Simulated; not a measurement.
# TiClF3: a trial structure relaxed, part 2 of 2

The task: take a trial cell of TiClF3 to zero force and stress.

DFT PBE, scalar-relativistic, plane waves, PAW. The steps go on from the part before.

## (4) Relaxation on the finer mesh

The end of the coarse run is made exact in the group found at a tolerance of 0.06 Å and reduced to its primitive cell.

Input file input.yaml:

```yaml
crystal:
  lattice:
    - [4.0152907337, 0.0, 0.0]
    - [0.0, 4.0152907337, 0.0]
    - [0.0, 0.0, 4.0152907337]
  atoms:
    - { symbol: Ti, position: [0.5, 0.5, 0.5], spin: 0.45 }
    - { symbol: Cl, position: [0.0, 0.0, 0.0], spin: -0.47 }
    - { symbol: F, position: [0.5, 0.5, 0.0] }
    - { symbol: F, position: [0.0, 0.5, 0.5] }
    - { symbol: F, position: [0.5, 0.0, 0.5] }
basis:
  ecutwfc: 420
kpoints:
  mp_grid: { grid: [10, 10, 10] }
hamiltonian:
  xc: pbe
scf:
  occupations: { method: gaussian, width: 0.1 }
output:
  forces: true
  stress: true
  eigenvalues: true
  populations: true
  write_density: true
  write_potential: true
  elf: true
  volumetric_format: npy
magnetization:
  spin_polarized: true
relax:
  adjacent_minimum: "off"
  f_tol: 0.01
  max_steps: 80
  cell: { stress_tol: 0.05 }
```

Started as:

```sh
dft run input.yaml --threads 1 --pin off --max-ram 2560MiB --backend cpu --events-out ev --progress --plain --runs-dir out
```

Output, cut to the lines that bear on the results:

```text
Warning: RAYON_NUM_THREADS=1 ignored (pool sized by the plan → 1); use --threads N
[...]
Pseudopotentials: kind: paw
Pseudopotential: Ti, paw, valence charge 12, recommended cutoff 420 eV (normal), Ti.paw
Pseudopotential: Cl, paw, valence charge 7, recommended cutoff 420 eV (normal), Cl.paw
Pseudopotential: F, paw, valence charge 7, recommended cutoff 420 eV (normal), F.paw
Functional definition: PBE
[...]
Crystal: 5 atoms, lattice volume = 64.737 Å³
Basis set: ecut = 420 eV, 1309 PW (Γ), exchange–correlation on 54×54×54 points (8 copies of the dense FFT grid, shifted against one another)
Bands: 26, of which v1, the nominal top of the filled ones, is band 20 counted from 1 (19 counted from 0)
Symmetry: 48 space group operations
Space group: Pm-3m (ITA 221), of the structure as read, at distance tolerance 4.0e-5 Å
Magnetic group: BNS 221.92 (UNI 1594), of the structure as read, at distance tolerance 4.0e-5 Å
[...]
        0.000000       0.000000       0.016533
  P = ⅓ Tr σ = 0.0165 GPa (0.165 kbar)
--- Band table (eV; the first three rows and the last of 112) ---
[... band rows left out ...]
[...]
--- Relaxed structure (1 steps of the walk, 1 accepted, 1 SCFs on fresh bases) ---
  F+E_penalty+E_count = -6007.57489059 eV   max|allowed force component| = 1.701e-29 eV/Å   (the final SCF, on the basis selected at the relaxed cell)
  cell:  # Å, volume = 64.7368 Å³
    - [4.0152907337, 0.0, 0.0]
    - [0.0, 4.0152907337, 0.0]
    - [0.0, 0.0, 4.0152907337]
  atoms:
    - { symbol: Ti, position: [0.5, 0.5, 0.5] }
    - { symbol: Cl, position: [0.0, 0.0, 0.0] }
    - { symbol: F, position: [0.5, 0.5, 0.0] }
    - { symbol: F, position: [0.0, 0.5, 0.5] }
    - { symbol: F, position: [0.5, 0.0, 0.5] }
--- Löwdin populations: 5 sites ---
  site symbol       q [e]    m [muB]
     0     Ti     10.4200     0.5868
     1     Cl      7.3351    -0.4938
     2      F      7.3839    -0.0334
     3      F      7.3839    -0.0334
     4      F      7.3839    -0.0334
  spilling = 0.002330 (of n_electrons = 40.000000)
```

It took 56 s on 1 thread of Arm Neoverse N1, shared host; peak memory 0.44 GiB.

The steps of the relaxation:

```
step  energy from step 1 (eV/cell)  largest force component (eV/Å)  pressure (GPa)  volume (Å³)
   1                        0.0000                          0.0000            0.02        64.74
   2                        0.0000                          0.0000            0.02        64.74
```

Step 1 is the start. Step 2 repeats the geometry before it on a plane-wave basis chosen anew for that cell, so its energy need not be comparable with the rows above.

|  | before | after | change |
| --- | --- | --- | --- |
| a (Å) | 4.015 | 4.015 | 0.0 % |
| b (Å) | 4.015 | 4.015 | 0.0 % |
| c (Å) | 4.015 | 4.015 | 0.0 % |
| volume (Å³/atom) | 12.95 | 12.95 | 0.0 % |
| shortest distance (Å) | 2.008 | 2.008 | 0.0 % |
| space group (0.01 Å) | Pm-3m | Pm-3m | same |

Forces and stress were held to the start's 48 operations: a distortion of lower symmetry was not tested.

Per atom:

```
atom  moment in the atom's sphere (μB)  Löwdin electrons
 Ti1                              0.42             10.42
 Cl2                             -0.43              7.34
  F3                             -0.03              7.38
  F4                             -0.03              7.38
  F5                             -0.03              7.38
```

Density in a lattice plane of the grid's cell (edges 4.02 and 4.02 Å, at 0.500 of the third edge), which holds Ti and F.

Ten even steps from '0' (0.03 e/Å³) to '9' (12.93 e/Å³):
```
000000000246764200000000
000000000123432100000000
000000000001110000000000
000000000000000000000000
000000000000000000000000
000000000000000000000000
110000000012221000000001
432100000234543200000123
864210001356665310001246
985210001357775310001258
864210001356665310001246
432100000234543200000123
110000000012221000000001
000000000000000000000000
000000000000000000000000
000000000000000000000000
000000000001110000000000
000000000123432100000000
000000000246764200000000
000000000258985200000000
```
Columns run along the first of these edges and rows up along the second, over one cell in 24 and 20 even steps from the bottom left corner. Atoms in the plane (fractional): Ti at (0.50, 0.50), F at (0.50, 0.00), F at (0.00, 0.50).

ELF in the same plane.

Values, 12 rows by 12 columns:
```
0.01 0.01 0.03 0.29 0.75 0.78 0.71 0.78 0.75 0.29 0.03 0.01
0.04 0.03 0.02 0.11 0.46 0.67 0.71 0.67 0.46 0.11 0.02 0.03
0.38 0.29 0.11 0.04 0.08 0.14 0.17 0.14 0.08 0.04 0.11 0.29
0.80 0.75 0.46 0.08 0.15 0.46 0.53 0.46 0.15 0.08 0.46 0.75
0.72 0.78 0.67 0.14 0.46 0.60 0.41 0.60 0.46 0.14 0.67 0.78
0.49 0.71 0.71 0.17 0.53 0.41 0.05 0.41 0.53 0.17 0.71 0.71
0.72 0.78 0.67 0.14 0.46 0.60 0.41 0.60 0.46 0.14 0.67 0.78
0.80 0.75 0.46 0.08 0.15 0.46 0.53 0.46 0.15 0.08 0.46 0.75
0.38 0.29 0.11 0.04 0.08 0.14 0.17 0.14 0.08 0.04 0.11 0.29
0.04 0.03 0.02 0.11 0.46 0.67 0.71 0.67 0.46 0.11 0.02 0.03
0.01 0.01 0.03 0.29 0.75 0.78 0.71 0.78 0.75 0.29 0.03 0.01
0.01 0.01 0.04 0.38 0.80 0.72 0.49 0.72 0.80 0.38 0.04 0.01
```
Columns run along the first of these edges and rows up along the second, over one cell in 12 and 12 even steps from the bottom left corner. Atoms in the plane (fractional): Ti at (0.50, 0.50), F at (0.50, 0.00), F at (0.00, 0.50).

Both are smooth fields of the valence electrons: close to the nuclei they are not physical.

Spin density (up less down) in a lattice plane of the grid's cell (edges 4.02 and 4.02 Å, at 0.500 of the third edge), which holds Ti and F.

Ten even steps from ' ' (-0.09 e/Å³) to '@' (0.48 e/Å³):
```
....................          ..................
................................................
................................................
................................................
................................................
................::::::......::::::..............
..............::::------::------::::............
  ............::::==++++++++++==::::............
    ............::==**%%%%%%**==::............  
      ............==##@@@@@@##==............    
    ............::==**%%%%%%**==::............  
  ............::::==++++++++++==::::............
..............::::------::------::::............
................::::::......::::::..............
................................................
................................................
................................................
................................................
....................          ..................
....................          ..................
```
Columns run along the first of these edges and rows up along the second, over one cell in 24 and 20 even steps from the bottom left corner. Atoms in the plane (fractional): Ti at (0.50, 0.50), F at (0.50, 0.00), F at (0.00, 0.50).

Outside the cores ELF peaks at 0.87 in the shell around Cl, 0.8 Å from Cl; 0.82 in the shell around F, 0.5 Å from F.

## (5) Changed: chi_scale 0.3

input.yaml: that of step 4 with these lines changed.

```diff
@@ -19,17 +19,8 @@
   occupations: { method: gaussian, width: 0.1 }
+  initial_density: { chi_scale: 0.3 }
 output:
   forces: true
+  eigenvalues: true
   stress: true
-  eigenvalues: true
-  populations: true
-  write_density: true
-  write_potential: true
-  elf: true
-  volumetric_format: npy
 magnetization:
   spin_polarized: true
-relax:
-  adjacent_minimum: "off"
-  f_tol: 0.01
-  max_steps: 80
-  cell: { stress_tol: 0.05 }
```

Started as:

```sh
dft run input.yaml --threads 1 --pin off --max-ram 2560MiB --backend cpu --events-out ev --progress --plain --runs-dir out
```

Output:

```text
Warning: RAYON_NUM_THREADS=1 ignored (pool sized by the plan → 1); use --threads N
Engine: dft, aarch64-unknown-linux-gnu
Pseudopotentials: kind: paw
Pseudopotential: Ti, paw, valence charge 12, recommended cutoff 420 eV (normal), Ti.paw
Pseudopotential: Cl, paw, valence charge 7, recommended cutoff 420 eV (normal), Cl.paw
Pseudopotential: F, paw, valence charge 7, recommended cutoff 420 eV (normal), F.paw
Functional definition: PBE
  parameter kappa = 0.804
  parameter beta = 0.06672455060314922
  exchange = pbe_x(kappa = kappa, mu = beta*pi^2/3)
  correlation = pbe_c(beta = beta)
Crystal: 5 atoms, lattice volume = 64.737 Å³
Basis set: ecut = 420 eV, 1309 PW (Γ), exchange–correlation on 54×54×54 points (8 copies of the dense FFT grid, shifted against one another)
Bands: 26, of which v1, the nominal top of the filled ones, is band 20 counted from 1 (19 counted from 0)
Symmetry: 48 space group operations
Space group: Pm-3m (ITA 221), of the structure as read, at distance tolerance 4.0e-5 Å
Magnetic group: BNS 221.92 (UNI 1594), of the structure as read, at distance tolerance 4.0e-5 Å
k-points: 56 of 1000
Non-local potential: Ti, projectors of the file, l = 0: 3, l = 1: 2, l = 2: 3, l = 3: 1
Non-local potential: Cl, projectors of the file, l = 0: 2, l = 1: 2, l = 2: 2
Non-local potential: F, projectors of the file, l = 0: 2, l = 1: 2, l = 2: 1
PAW form: soft (Blöchl's): semilocal exchange-correlation on the pseudo side does not see the compensation charge
PAW one-centre angular grid: Ti, 590 points (default); XC on 64 Gauss nodes
PAW one-centre angular grid: Cl, 110 points (default); XC on 64 Gauss nodes
PAW one-centre angular grid: F, 110 points (default); XC on 64 Gauss nodes
Initial density: superposition of atomic densities (chi_scale 0.3, normalization cell, long waves kept (reshape's long-wave potential 0.05 eV rms))
Starting moments: Σ|m| = 0.92 μB on 2 of 5 sites
Initial wavefunctions: pseudopotential atomic-orbital guess
Functional: x = pbe(κ = 0.804, μ = 0.2195149727645171), c = pbe(β = 0.06672455060314922)
SCF iter   1: F=—  HF=-6042.888237 eV  |F-HF|=—  |Δ(HF+E_count)|=         —  Δρ=4.20e-1 (↑4.15e-1 ↓4.20e-1)  dr2=5.19e2  dr2_m=4.84e-2  M=0.165 μB ∫|m|=0.299 μB  β_m=0.30  ethr=3.10e-3  ⟨swp⟩=6.0  Hψ=13733  notcnv=0
Mixer restart at iter 1: flushing history
preconditioner: auto → Kerker (q_TF=auto, 2.518 Å⁻¹)  [metal: Δε(μ)=0.003 eV  Ē_g=8.698 eV  σ=0.100 eV  W_gap=0.02  n_scr=18 (ndim 8)  ℏωp=26.1 eV  f_vac=0.000  D(μ)=9.13/eV (n_scr^D=146)]
spin=Collinear: Kerker preconditioning applied to the charge; magnetization (m = ρ↑ − ρ↓) channel mixes plain (no charge-response kernel on spin).
SCF iter   2: F=—  HF=-6009.375680 eV  |F-HF|=—  |Δ(HF+E_count)|=    3.35e1  Δρ=1.30e-1 (↑1.30e-1 ↓4.66e-2)  dr2=2.73e1  dr2_m=2.46e0  M=-0.000 μB ∫|m|=3.797 μB  β_m=0.32  ethr=3.10e-3  ⟨swp⟩=4.2  Hψ=10166  notcnv=0  defer=35
SCF iter   3: F=—  HF=-6005.132225 eV  |F-HF|=—  |Δ(HF+E_count)|=    4.24e0  Δρ=5.73e-2 (↑5.73e-2 ↓3.91e-2)  dr2=7.41e0  dr2_m=3.66e-1  M=-0.000 μB ∫|m|=3.122 μB  β_m=0.50  ethr=3.10e-3  ⟨swp⟩=3.2  Hψ=6455  notcnv=0  defer=72
SCF iter   4: F=—  HF=-6004.733824 eV  |F-HF|=—  |Δ(HF+E_count)|=   3.98e-1  Δρ=5.18e-2 (↑5.18e-2 ↓1.54e-2)  dr2=1.90e0  dr2_m=3.77e-1  M=0.000 μB ∫|m|=1.367 μB  β_m=0.75  ethr=3.10e-3  ⟨swp⟩=3.2  Hψ=6560  notcnv=0  defer=70
SCF iter   5: F=—  HF=-6007.422751 eV  |F-HF|=—  |Δ(HF+E_count)|=    2.69e0  Δρ=3.11e-2 (↑3.11e-2 ↓1.31e-2)  dr2=1.02e0  dr2_m=9.90e-2  M=0.000 μB ∫|m|=0.932 μB  β_m=0.79  ethr=3.10e-3  ⟨swp⟩=3.0  Hψ=6975  notcnv=0  defer=86
SCF iter   6: F=—  HF=-6007.558113 eV  |F-HF|=—  |Δ(HF+E_count)|=   1.35e-1  Δρ=8.26e-3 (↑8.26e-3 ↓4.27e-3)  dr2=1.30e-1  dr2_m=3.68e-3  M=0.001 μB ∫|m|=0.923 μB  β_m=0.88  ethr=2.55e-3  ⟨swp⟩=2.5  Hψ=5160  notcnv=0  defer=88
SCF iter   7: F=—  HF=-6007.565726 eV  |F-HF|=—  |Δ(HF+E_count)|=   7.61e-3  Δρ=6.36e-3 (↑6.36e-3 ↓3.89e-3)  dr2=2.50e-2  dr2_m=1.21e-2  M=0.000 μB ∫|m|=1.168 μB  β_m=0.92  ethr=3.26e-4  ⟨swp⟩=2.5  Hψ=4659  notcnv=0  defer=88
SCF iter   8: F=—  HF=-6007.575446 eV  |F-HF|=—  |Δ(HF+E_count)|=   9.72e-3  Δρ=2.18e-3 (↑1.23e-3 ↓2.18e-3)  dr2=5.66e-3  dr2_m=5.17e-4  M=0.000 μB ∫|m|=1.130 μB  β_m=0.96  ethr=6.26e-5  ⟨swp⟩=2.5  Hψ=5205  notcnv=0  defer=80
SCF iter   9: F=—  HF=-6007.575233 eV  |F-HF|=—  |Δ(HF+E_count)|=   2.13e-4  Δρ=1.30e-3 (↑9.75e-4 ↓1.30e-3)  dr2=1.14e-3  dr2_m=5.78e-4  M=0.000 μB ∫|m|=1.158 μB  β_m=0.98  ethr=1.42e-5  ⟨swp⟩=1.2  Hψ=3477  notcnv=0  defer=80
SCF iter  10: F=—  HF=-6007.575054 eV  |F-HF|=—  |Δ(HF+E_count)|=   1.79e-4  Δρ=2.24e-4 (↑2.24e-4 ↓5.73e-5)  dr2=7.19e-5  dr2_m=5.77e-6  M=0.000 μB ∫|m|=1.161 μB  β_m=0.99  ethr=2.85e-6  ⟨swp⟩=2.1  Hψ=4488  notcnv=0  defer=78
SCF iter  11: F=—  HF=-6007.574890 eV  |F-HF|=—  |Δ(HF+E_count)|=   1.64e-4  Δρ=3.41e-5 (↑3.41e-5 ↓1.37e-5)  dr2=6.98e-7  dr2_m=2.20e-7  M=0.000 μB ∫|m|=1.165 μB  β_m=1.00  ethr=1.80e-7  ⟨swp⟩=2.2  Hψ=4799  notcnv=0  defer=77
SCF iter  12: F=—  HF=-6007.574891 eV  |F-HF|=—  |Δ(HF+E_count)|=   3.82e-7  Δρ=8.35e-6 (↑8.35e-6 ↓5.89e-6)  dr2=1.89e-7  dr2_m=1.27e-9  M=0.000 μB ∫|m|=1.164 μB  β_m=1.00  ethr=1.75e-9  ⟨swp⟩=2.0  Hψ=5172  notcnv=0  defer=77
SCF iter  13: F=—  HF=-6007.574891 eV  |F-HF|=—  |Δ(HF+E_count)|=   2.41e-9  Δρ=3.89e-6 (↑3.89e-6 ↓6.62e-7)  dr2=2.07e-8  dr2_m=2.34e-9  M=0.000 μB ∫|m|=1.165 μB  β_m=1.00  ethr=4.72e-10  ⟨swp⟩=2.0  Hψ=4065  notcnv=0  defer=77
SCF iter  14: F=—  HF=-6007.574891 eV  |F-HF|=—  |Δ(HF+E_count)|=  5.23e-10  Δρ=6.92e-7 (↑6.92e-7 ↓2.66e-7)  dr2=6.56e-10  dr2_m=8.07e-11  M=0.000 μB ∫|m|=1.165 μB  β_m=1.00  ethr=5.18e-11  ⟨swp⟩=1.4  Hψ=3134  notcnv=0  defer=77
SCF iter  15: F=-6007.574891 eV  HF=-6007.574891 eV  |F-HF|=9.09e-11  |Δ(HF+E_count)|=  2.56e-10  Δρ=2.05e-7 (↑2.05e-7 ↓1.16e-7)  dr2=1.09e-10  dr2_m=2.32e-12  M=0.000 μB ∫|m|=1.165 μB  ethr=1.64e-12  ⟨swp⟩=5.1  Hψ=10424  notcnv=0
SCF 1 converged in 15 iterations: F = -6007.574891 eV  dr2 = 1.09e-10
SCF converged after 15 iterations
Magnetization: 0.0001 μB (20.0000 up, 20.0000 down)
Absolute magnetization: 1.1643 μB (∫|ρ↑−ρ↓|, with the PAW one-centre terms)
Spin contamination: 0.2986 ħ² per cell (⟨S²⟩ above its minimum at these occupations)
Per-site moments (μB) at R_I (Å): [(0.42116995283495723, 0.828153713825625), (-0.4280595290035781, 1.1711862138218458), (-0.032687524068303817, 0.828153713825625), (-0.03268752406830418, 0.828153713825625), (-0.032687524068304094, 0.828153713825625)]
Free energy (F): -6007.574891 eV
Harris-Foulkes:  -6007.574891 eV  (|F-HF|=9.09e-11)
Internal energy: -6007.545289 eV  (E = F + TS)
E sigma→0 (E₀):  -6007.560090 eV
Entropy (-TS):   -0.029602 eV (-5.920 meV/atom)
Fermi energy:    6.094705 eV
--- Per-component energies (eV) ---
  E_band       = -355.848827
  E_kinetic    = 1045.527271
  E_local      = -3028.061865  (includes V_loc(G=0)·N_el)
  E_nonlocal   = 252.998339
  E_hartree    = 1140.912452
  E_xc         = -442.013508
  E_vxc        = -548.181446  (∫ρ·V_xc dr)
  E_paw        = -2304.693502  (= ΣΔE_a)
  E_vpaw       = -359.962772  (= ΣTr[D̂ρ^β])
  E_aug_tail   = 0.006498  (compensation charges beyond the density's cutoff)
  E_ewald      = -2672.220974
  E_smearing   = -0.029602  (= −TS)
  E_closure    = 0.000000  (closes the sum)
  Σ components = -6007.574891   (vs F -6007.574891, Δ=0.00e0)
--- Forces (eV/Å), atoms counted from 1 ---
  atom   1  Ti     0.00000000    -0.00000000    -0.00000000
  atom   2  Cl    -0.00000000    -0.00000000    -0.00000000
  atom   3  F      0.00000000     0.00000000    -0.00000000
  atom   4  F      0.00000000     0.00000000     0.00000000
  atom   5  F      0.00000000    -0.00000000     0.00000000
  max |Σ_I F_I| component: 1.28e-28 eV/Å
--- Stress (GPa, compression-positive) ---
        0.016449       0.000000       0.000000
        0.000000       0.016449       0.000000
        0.000000       0.000000       0.016449
  P = ⅓ Tr σ = 0.0164 GPa (0.164 kbar)
--- Band table (eV; the first three rows and the last of 112) ---
  k-point 0 ↑: bands = ["-53.3134", "-29.4678", "-29.4678", "-29.4678", "-17.9851", "-17.5859", "-17.5859", "-6.4166", "-0.1061", "-0.1061", "-0.1061", "1.4943", "1.4943", "1.4943", "1.7117", "1.7117", "1.7117", "5.6958", "5.6958", "5.6958", "6.3209", "6.3209", "6.3209", "7.0748", "7.0748", "12.7126"]
  k-point 1 ↑: bands = ["-53.3133", "-29.4751", "-29.4677", "-29.4677", "-17.9655", "-17.5853", "-17.5700", "-6.4256", "-0.1999", "-0.0876", "-0.0876", "1.4215", "1.4632", "1.4632", "1.6779", "1.6779", "1.6976", "5.6985", "5.7825", "5.7825", "6.1787", "6.3014", "6.3014", "7.0758", "7.2748", "12.9125"]
  k-point 2 ↑: bands = ["-53.3130", "-29.4940", "-29.4674", "-29.4674", "-17.9200", "-17.5839", "-17.5218", "-6.4490", "-0.4886", "-0.0346", "-0.0346", "1.3276", "1.3283", "1.3283", "1.6474", "1.6474", "1.6600", "5.7054", "5.8262", "5.9804", "5.9804", "6.2702", "6.2702", "7.0784", "7.7411", "13.4520"]
  k-point 55 ↓: bands = ["-52.7454", "-28.9885", "-28.9885", "-28.9885", "-17.3765", "-17.3765", "-17.3765", "-6.7890", "-1.4328", "-1.2003", "-1.2003", "-0.4861", "-0.4861", "-0.4861", "2.2083", "2.2083", "2.2083", "5.7765", "5.7765", "5.7765", "7.7472", "7.7472", "7.7472", "10.1028", "10.1028", "15.4659"]
```

Run time: 33 s. Hardware: 1 thread of Arm Neoverse N1, shared host; peak memory 0.43 GiB.

| run | ending | energy change | pressure (GPa) | gap (eV) | abs. moment (μB) | force (eV/Å) | cycles | time |
| --- | --- | --- | --- | --- | --- | --- | --- | --- |
| step 4 | converged | 0 | 0.0 | 0.00 | 1.16 | 0.00 | - | 56 s |
| variant | converged | 0.0 meV/atom | 0.0 | 0.00 | 1.16 | 0.00 | 15 | 33 s |

The changed start doesn't alter the result here (within 0.5 meV/atom).

## (6) Outcome

What follows sums up all 2 parts. Changes of volume or cell count from the first structure of part 1.

| quantity | value |
| --- | --- |
| symmetry at the end (tolerance 0.05 Å) | space group Pm-3m (No. 221) |
| conventional cell | a = 4.015 Å, b = 4.015 Å, c = 4.015 Å, α = 90.00°, β = 90.00°, γ = 90.00° |
| volume | 12.95 Å³/atom |
| energy over the elements (uncorrected; H, N, O, F and Cl as molecules) | -2.33 eV/atom |
| gap on the mesh | none (metal) |
| total moment | 0.00 μB/cell |

What this shows: The space group Pm-3m (No. 221) is kept, and the volume per atom shrinks by 11.7 % from the first guess. It lies below the elements, which doesn't yet make it stable: competing phases were not computed in this session. No finished test with a distortion of lower symmetry is shown, so the end may be a saddle point. Other magnetic orders were not searched.
